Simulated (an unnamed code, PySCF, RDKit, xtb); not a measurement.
# GaSiNH4F+: a search for the lowest isomer, part 2 of 2

Given the formula GaSiNH4F+ (charge +1) and nothing else, which arrangement of the atoms is the most stable in the gas at 298.15 K, and what are its properties?

xtb, the unnamed code and PySCF; isolated molecules. The steps go on from the part before.

## (12) c450a at CCSD(T)/def2-SVP

Contents of input.yaml:

```yaml
crystal:
  periodic: [false, false, false]
  atoms:
    - {symbol: F, position_ang: [0.756318, -1.032197, 0.534864]}
    - {symbol: Ga, position_ang: [0.448846, -2.024530, -1.304944]}
    - {symbol: N, position_ang: [1.968827, 1.173435, 1.795400]}
    - {symbol: Si, position_ang: [1.025687, -0.189189, 2.053428]}
    - {symbol: H, position_ang: [1.589758, 2.088534, 1.599011]}
    - {symbol: H, position_ang: [2.976622, 1.177760, 1.858626]}
    - {symbol: H, position_ang: [-0.357455, 0.137868, 2.415921]}
    - {symbol: H, position_ang: [1.729488, -1.232691, 2.806568]}
basis:
  gaussian: {orbitals: def2-SVP}
total_charge: 1
correlation: {method: ccsd_t, frozen_orbitals: {F: 1, "N": 1, Si: 5, H: 0, Ga: 9}}
```

The run is started by

```bash
$ dft run input.yaml --threads 2 --pin off --max-ram 4350MiB --events-out events.jsonl --progress --plain --runs-dir runs
```

Log, shortened:

```text
Warning: RAYON_NUM_THREADS=2 ignored (pool sized by the plan → 2); use --threads N
Functional definition: HF
  name "HF"
[...]
961 factors; integrals over basis functions are off by at most 1.2e-3 eV
[...]
mean field -64432.05783421 eV, -2367.8344517897 hartree, gradient 9.1e-6 eV, S^2 0.000000; 0 other end points of the search recorded, 0 dependent functions left out
16 core orbitals not correlated: weight in the atoms' cores, before any rotation towards them, 1.000 or more for the frozen orbitals, at most 0.000 for the correlated occupied ones
reference -64432.05783421 eV, -2367.8344517897 hartree; 16, 16 occupied and 66, 66 virtual orbitals, 961 factors
second order -17.15433080 eV of doubles, -0.00000000 eV of singles
cycle   1  -17.22262534 eV  change   -6.8e-2 eV  update   1.1e-1
[...]
cycle   9  -17.88714807 eV  change   -2.0e-5 eV  update   2.7e-5
perturbative correction -0.42164421 eV, -0.0154951391 hartree
Total energy: -64450.36662649 eV, -2368.5072874959 hartree
```

Wall time 7.2 s (2 threads of AMD EPYC 7R43 (Zen 3), shared host).

## (13) The ranking

Energies in kcal/mol from c708ar; G adds the thermal terms to the CCSD(T)/def2-SVP + MP2/def2-TZVPP - MP2/def2-SVP energy. The columns left of the relaxed level are at the tight-binding geometries, except for labels with r, relaxed at the screening level.

```tsv
label	SMILES	spin	r2SCAN-D4/def2-SVP	B3LYP-D3(BJ)/6-311G**	HF/def2-SVP	MP2/def2-SVP	CCSD(T)/def2-SVP + MP2/def2-TZVPP - MP2/def2-SVP	G	share at equilibrium	T1
c708ar	[Ga].[NH2][SiH2][F] ‡	singlet	0.0	0.0	0.0	0.0	0.0	0.0	95.2 %	0.011
c450a	[NH2][SiH2][F][Ga] ‡	singlet	10.8	2.4	-1.5	2.0	3.3	1.8	4.8 %	0.012
```

‡ marks the bonded skeleton alone, with all bonds drawn single: no Lewis structure was assigned that passes a check against the bond lengths.

Lowest found: c708ar, `[Ga].[NH2][SiH2][F]` ‡, a singlet of point group Cs. Bond lengths: F1–Si4 1.657 Å, N3–Si4 1.773 Å, Si4–H5 1.466 Å, N3–H6 1.018 Å, N3–H7 1.018 Å, Si4–H8 1.466 Å. Angles: F1–Si4–N3 97.8°, F1–Si4–H5 108.0°, F1–Si4–H8 108.0°, N3–Si4–H5 111.0°, N3–Si4–H8 111.0°, Si4–N3–H6 116.1°, Si4–N3–H7 116.1°, H5–Si4–H8 118.7°, H6–N3–H7 107.2°.

```xyz
8

F     1.7669    0.9252   -0.1180
Ga    1.2599   -1.5019   -0.3953
N    -0.1008   -0.2089    1.2665
Si    0.6685    1.3727    1.0391
H     1.4102    1.7741    2.2384
H    -1.0862   -0.2675    1.0171
H     0.0020   -0.6283    2.1886
H    -0.2641    2.3289    0.4344
```

‡ marks the bonded skeleton alone, with all bonds drawn single: no Lewis structure was assigned that passes a check against the bond lengths.

## (14) Density, orbitals and dipole (PBE0/def2-TZVPD)

Contents of input.yaml:

```yaml
crystal:
  periodic: [false, false, false]
  atoms:
    - {symbol: F, position_ang: [1.766880, 0.925183, -0.118003]}
    - {symbol: Ga, position_ang: [1.259852, -1.501913, -0.395263]}
    - {symbol: "N", position_ang: [-0.100777, -0.208914, 1.266501]}
    - {symbol: Si, position_ang: [0.668472, 1.372742, 1.039100]}
    - {symbol: H, position_ang: [1.410247, 1.774099, 2.238361]}
    - {symbol: H, position_ang: [-1.086172, -0.267531, 1.017071]}
    - {symbol: H, position_ang: [0.001995, -0.628315, 2.188564]}
    - {symbol: H, position_ang: [-0.264108, 2.328874, 0.434405]}
basis:
  gaussian:
    orbitals: def2-TZVPD
total_charge: 1
magnetization:
  spin_polarized: false
  initial_magnetization: 0
hamiltonian:
  xc: {name: PBE0}
output: {forces: true, orbitals: {seedname: orbitals}}
```

The run is started by

```bash
$ dft run input.yaml --threads 2 --pin off --max-ram 4350MiB --events-out events.jsonl --progress --plain --runs-dir runs
```

Log, shortened:

```text
Warning: RAYON_NUM_THREADS=2 ignored (pool sized by the plan → 2); use --threads N
Functional definition: PBE0
  name "PBE0"
[...]
1300 factors; their error is unknown
[...]
mean field -64511.64639182 eV, -2370.7592773350 hartree, gradient 5.3e-5 eV, S^2 0.000000; 0 other end points of the search recorded, 0 dependent functions left out
[...]
reference -64511.64642744 eV, -2370.7592786439 hartree; 32, 32 occupied and 178, 178 virtual orbitals, 1300 factors
[...]
Atom 3 at     0.668472     1.372742     1.039100 Å, force     0.296288    -0.672165    -0.481683 eV/Å
Atom 4 at     1.410247     1.774099     2.238361 Å, force     0.039400     0.037587     0.026586 eV/Å
Atom 5 at    -1.086172    -0.267531     1.017071 Å, force     0.086909     0.029148     0.022592 eV/Å
Atom 6 at     0.001995    -0.628315     2.188564 Å, force    -0.002690     0.058835    -0.073831 eV/Å
Atom 7 at    -0.264108     2.328874     0.434405 Å, force    -0.009544     0.053831    -0.026151 eV/Å
Dipole moment:    -0.453975    -0.239114     0.347798 e Å
```

It took 8.1 s on 2 threads of AMD EPYC 7R43 (Zen 3), shared host; peak memory 0.61 GiB.

## (15) Frequencies after a tight-binding relaxation (GFN2-xTB)

Contents of start.xyz:

```xyz
8
c708ar
F      1.766880     0.925183    -0.118003
Ga     1.259852    -1.501913    -0.395263
N     -0.100777    -0.208914     1.266501
Si     0.668472     1.372742     1.039100
H      1.410247     1.774099     2.238361
H     -1.086172    -0.267531     1.017071
H      0.001995    -0.628315     2.188564
H     -0.264108     2.328874     0.434405
```

The run is started by

```bash
$ xtb start.xyz --gfn 2 --ohess tight --chrg 1
```

Log, shortened:

```text
[...]
         ::                     SUMMARY                     ::
         :::::::::::::::::::::::::::::::::::::::::::::::::::::
         :: total energy             -12.358227405858 Eh    ::
         :: gradient norm              0.000051017335 Eh/a0 ::
         :: HOMO-LUMO gap              5.585394147573 eV    ::
         ::.................................................::
         :: SCC energy               -12.432330084213 Eh    ::
         :: -> isotropic ES            0.122781446134 Eh    ::
         :: -> anisotropic ES         -0.003446499608 Eh    ::
         :: -> anisotropic XC          0.000140616314 Eh    ::
         :: -> dispersion             -0.004585952717 Eh    ::
         :: repulsion energy           0.074102678355 Eh    ::
         :: add. restraining           0.000000000000 Eh    ::
         :: total charge               1.000000000000 e     ::
         :::::::::::::::::::::::::::::::::::::::::::::::::::::
[...]
          | TOTAL ENERGY              -12.358227405858 Eh   |
          | TOTAL ENTHALPY            -12.306170025339 Eh   |
          | TOTAL FREE ENERGY         -12.345658246881 Eh   |
          | GRADIENT NORM               0.000051031355 Eh/α |
[...]
```

## (16) Electronic excitations (TD-CAM-B3LYP/def2-SVPD)

An in-house driver calls PySCF's response routines at TD-CAM-B3LYP/def2-SVPD; it has no typed input.

Log:

```text
coarse grid: 34136 points
cycle   1  E = -2370.7663391763  dE = -2.797e-01  |g| = 6.579e-01  |ddm| = 3.014e+00
cycle   2  E = -2370.7458078083  dE =  2.053e-02  |g| = 8.176e-01  |ddm| = 1.594e+00
cycle   3  E = -2370.8425951024  dE = -9.679e-02  |g| = 6.815e-02  |ddm| = 6.073e-01
cycle   4  E = -2370.8432216524  dE = -6.265e-04  |g| = 3.326e-02  |ddm| = 1.190e-01
cycle   5  E = -2370.8433744221  dE = -1.528e-04  |g| = 6.127e-03  |ddm| = 4.303e-02
cycle   6  E = -2370.8433822544  dE = -7.832e-06  |g| = 2.034e-03  |ddm| = 1.202e-02
final grid: 69304 points
cycle   7  E = -2370.8434136324  dE =  2.175e-07  |g| = 2.458e-03  |ddm| = 4.842e-03
cycle   8  E = -2370.8434128827  dE =  7.497e-07  |g| = 3.100e-03  |ddm| = 4.362e-03
cycle   9  E = -2370.8434149069  dE = -2.024e-06  |g| = 1.098e-04  |ddm| = 2.480e-03
cycle  10  E = -2370.8434149090  dE = -2.116e-09  |g| = 3.440e-05  |ddm| = 1.261e-04
cycle  11  E = -2370.8434149093  dE = -3.502e-10  |g| = 1.241e-05  |ddm| = 5.599e-05
converged SCF energy = -2370.8434149093

Static polarisability (au): isotropic 56.643, principal 49.550 51.366 69.013

Singlet excitations
state   eV       nm        f      main configurations
  1   5.5971    221.5   0.07919   H->L 0.97
  2   6.1014    203.2   0.08562   H->L+1 0.97
  3   7.4130    167.3   0.59316   H->L+2 0.91
  4   7.9070    156.8   0.00217   H-1->L 0.97
  5   8.0266    154.5   0.13525   H->L+3 0.93
  6   8.0480    154.1   0.00071   H-1->L+1 0.81, H-1->L+4 0.14
  7   8.3457    148.6   0.17510   H-2->L 0.84, H-3->L 0.12
  8   8.6727    143.0   0.24135   H->L+4 0.86

Triplet excitations (Tamm-Dancoff, eV): 4.1402 4.6878 5.7597
```

The roots found:

```tsv
excited state	energy (eV)	strength
1	5.597	0.0792
2	6.101	0.0856
3	7.413	0.5932
4	7.907	0.0022
5	8.027	0.1353
6	8.048	0.0007
7	8.346	0.1751
8	8.673	0.2414
```

## (17) NMR shieldings (GIAO PBE0/pcSseg-1)

An in-house driver calls PySCF's response routines at GIAO PBE0/pcSseg-1; it has no typed input.

Log:

```text
coarse grid: 34136 points
cycle   1  E = -2370.3392675978  dE = -2.790e-01  |g| = 1.027e+00  |ddm| = 2.413e+00
cycle   2  E = -2370.2510154288  dE =  8.825e-02  |g| = 1.289e+00  |ddm| = 1.471e+00
cycle   3  E = -2370.4431723214  dE = -1.922e-01  |g| = 1.594e-01  |ddm| = 7.706e-01
cycle   4  E = -2370.4466273049  dE = -3.455e-03  |g| = 5.839e-02  |ddm| = 1.167e-01
cycle   5  E = -2370.4469652585  dE = -3.380e-04  |g| = 6.706e-03  |ddm| = 2.956e-02
cycle   6  E = -2370.4469721149  dE = -6.856e-06  |g| = 3.322e-03  |ddm| = 8.015e-03
cycle   7  E = -2370.4469742469  dE = -2.132e-06  |g| = 1.003e-03  |ddm| = 2.546e-03
final grid: 69304 points
cycle   8  E = -2370.4470009760  dE =  1.673e-07  |g| = 1.402e-03  |ddm| = 1.515e-03
cycle   9  E = -2370.4470004297  dE =  5.462e-07  |g| = 2.156e-03  |ddm| = 2.087e-03
cycle  10  E = -2370.4470013569  dE = -9.272e-07  |g| = 1.112e-04  |ddm| = 1.300e-03
cycle  11  E = -2370.4470013585  dE = -1.619e-09  |g| = 2.087e-05  |ddm| = 7.805e-05
cycle  12  E = -2370.4470013586  dE = -5.366e-11  |g| = 2.981e-06  |ddm| = 1.404e-05
converged SCF energy = -2370.4470013586

GIAO shielding tensors (ppm)
atom      isotropic    diamagn.    paramagn.     s11        s22        s33       span
  0 F      317.289     471.173    -153.884    267.942    305.438    378.487    110.546
  1 Ga    2307.495    2635.574    -328.079   2173.824   2177.236   2571.424    397.600
  2 N      198.937     320.955    -122.018    158.848    198.750    239.213     80.365
  3 Si     336.634     876.648    -540.014    303.022    338.599    368.280     65.258
  4 H       25.719      26.223      -0.504     22.588     23.522     31.047      8.459
  5 H       28.898      31.121      -2.223     24.103     24.982     37.609     13.506
  6 H       28.898      29.063      -0.165     24.103     24.982     37.608     13.506
  7 H       25.719      27.192      -1.472     22.589     23.522     31.047      8.458
```

Isotropic shieldings (absolute, not shifts):

```tsv
atoms	shielding (ppm)
F1	317.3
Ga2	2307.5
N3	198.9
Si4	336.6
H5	25.72
H6	28.90
H7	28.90
H8	25.72
```

## (18) One electron fewer at the same geometry (PBE0/def2-TZVPD)

Edit input.yaml of step 14 so:

```diff
@@ -14,8 +14,7 @@
     orbitals: def2-TZVPD
-total_charge: 1
+hamiltonian:
+  xc: pbe0
+total_charge: 2
 magnetization:
-  spin_polarized: false
-  initial_magnetization: 0
-hamiltonian:
-  xc: {name: PBE0}
-output: {forces: true, orbitals: {seedname: orbitals}}
+  spin_polarized: true
+  initial_magnetization: 1
```

The run is started by

```bash
$ dft run input.yaml --threads 2 --pin off --max-ram 4350MiB --events-out events.jsonl --progress --plain --runs-dir runs
```

Log, shortened:

```text
Warning: RAYON_NUM_THREADS=2 ignored (pool sized by the plan → 2); use --threads N
Functional definition: PBE0
  name "PBE0"
[...]
1300 factors; their error is unknown
[...]
mean field -64496.57638658 eV, -2370.2054648572 hartree, gradient 2.3e-5 eV, S^2 0.766298; 2 other end points of the search recorded, 0 dependent functions left out
reference -64496.57642275 eV, -2370.2054661862 hartree; 32, 31 occupied and 178, 179 virtual orbitals, 1300 factors
Total energy: -64496.57642275 eV, -2370.2054661862 hartree
```

Wall time 14 s (2 threads of AMD EPYC 7R43 (Zen 3), shared host); peak memory 0.77 GiB.

Difference from the parent: 15.07 eV.

## (19) One electron more at the same geometry (PBE0/def2-TZVPD)

Contents of input.yaml:

```yaml
crystal:
  periodic: [false, false, false]
  atoms:
    - {symbol: F, position_ang: [1.766880, 0.925183, -0.118003]}
    - {symbol: Ga, position_ang: [1.259852, -1.501913, -0.395263]}
    - {symbol: N, position_ang: [-0.100777, -0.208914, 1.266501]}
    - {symbol: Si, position_ang: [0.668472, 1.372742, 1.039100]}
    - {symbol: H, position_ang: [1.410247, 1.774099, 2.238361]}
    - {symbol: H, position_ang: [-1.086172, -0.267531, 1.017071]}
    - {symbol: H, position_ang: [0.001995, -0.628315, 2.188564]}
    - {symbol: H, position_ang: [-0.264108, 2.328874, 0.434405]}
basis:
  gaussian: {orbitals: def2-TZVPD}
magnetization: {spin_polarized: true, initial_magnetization: 1}
hamiltonian: {xc: {name: PBE0}}
scf: {lower_state_search: off}
```

The run is started by

```bash
$ dft run input.yaml --threads 2 --pin off --max-ram 4350MiB --events-out events.jsonl --progress --plain --runs-dir runs
```

Log, shortened:

```text
Warning: RAYON_NUM_THREADS=2 ignored (pool sized by the plan → 2); use --threads N
Functional definition: PBE0
  name "PBE0"
[...]
1300 factors; their error is unknown
[...]
mean field -64516.36676311 eV, -2370.9327477803 hartree, gradient 2.5e-6 eV, S^2 0.754878; 0 other end points of the search recorded, 0 dependent functions left out
reference -64516.36680079 eV, -2370.9327491649 hartree; 33, 32 occupied and 177, 178 virtual orbitals, 1300 factors
Total energy: -64516.36680079 eV, -2370.9327491649 hartree
Checks for a lower state left out: stability, starts, cluster_reference, orbital_swaps, neighbouring_geometries, increment
```

Run time: 16 s. Hardware: 2 threads of AMD EPYC 7R43 (Zen 3), shared host; peak memory 0.78 GiB.

Parent less the species with the added electron: 4.72 eV.

## (20) The triplet at the same geometry (PBE0/def2-TZVPD)

Contents of input.yaml:

```yaml
crystal:
  periodic: [false, false, false]
  atoms:
    - {symbol: F, position_ang: [1.766880, 0.925183, -0.118003]}
    - {symbol: Ga, position_ang: [1.259852, -1.501913, -0.395263]}
    - {symbol: "N", position_ang: [-0.100777, -0.208914, 1.266501]}
    - {symbol: Si, position_ang: [0.668472, 1.372742, 1.039100]}
    - {symbol: H, position_ang: [1.410247, 1.774099, 2.238361]}
    - {symbol: H, position_ang: [-1.086172, -0.267531, 1.017071]}
    - {symbol: H, position_ang: [0.001995, -0.628315, 2.188564]}
    - {symbol: H, position_ang: [-0.264108, 2.328874, 0.434405]}
basis:
  gaussian:
    orbitals: def2-TZVPD
magnetization:
  spin_polarized: true
  initial_magnetization: 2
hamiltonian:
  xc: {name: PBE0}
total_charge: 1
```

The run is started by

```bash
$ dft run input.yaml --threads 2 --pin off --max-ram 4350MiB --events-out events.jsonl --progress --plain --runs-dir runs
```

Log, shortened:

```text
Warning: RAYON_NUM_THREADS=2 ignored (pool sized by the plan → 2); use --threads N
Functional definition: PBE0
  name "PBE0"
[...]
1300 factors; their error is unknown
[...]
mean field -64507.60110992 eV, -2370.6106159670 hartree, gradient 2.6e-5 eV, S^2 2.004854; 4 other end points of the search recorded, 0 dependent functions left out
reference -64507.60114690 eV, -2370.6106173262 hartree; 33, 31 occupied and 177, 179 virtual orbitals, 1300 factors
Total energy: -64507.60114690 eV, -2370.6106173262 hartree
```

Run time: 22 s. Hardware: 2 threads of AMD EPYC 7R43 (Zen 3), shared host; peak memory 0.79 GiB.

It lies 4.05 eV above the singlet.

## (21) Outcome

What follows sums up all 2 parts.

| quantity | value |
| --- | --- |
| lowest structure found | [Ga].[NH2][SiH2][F] ‡, singlet, Cs |
| next finalist | [NH2][SiH2][F][Ga] ‡, singlet, 1.8 kcal/mol higher in G |
| share at equilibrium, among the finalists | 95.2 % |
| funnel | 90 starts, 57 minima at GFN2-xTB, 7 screening runs, 4 rescued, 3 relaxed, 2 ranked |
| harmonic wavenumbers, lowest and highest (B3LYP-D3(BJ)/6-311G**) | 88 and 3558 cm⁻¹ |
| rotational constants, same geometry | 0.2523, 0.06226, 0.05133 cm⁻¹ |
| HOMO energy (PBE0/def2-TZVPD) | -12.97 eV |
| LUMO energy (PBE0/def2-TZVPD) | -6.57 eV |
| HOMO–LUMO gap (PBE0/def2-TZVPD) | 6.41 eV |
| lowest excitation (TD-CAM-B3LYP/def2-SVPD) | 5.60 eV (f = 0.079) |
| strongest of the states computed, same level | 7.41 eV (f = 0.593) |
| lowest triplet excitation, same level, Tamm-Dancoff | 4.14 eV |
| vertical ionisation energy | 15.07 eV |
| vertical recombination energy (electron added) | 4.72 eV |
| vertical triplet less singlet | +4.05 eV |

The search ends on `[Ga].[NH2][SiH2][F]` ‡. One minimum inside the window was never screened. Lowest found is not proven lowest: the search is finite, and each finalist counts with one conformer. Patterns outside the rules of the enumeration were met only by chance.

‡ marks the bonded skeleton alone, with all bonds drawn single: no Lewis structure was assigned that passes a check against the bond lengths.
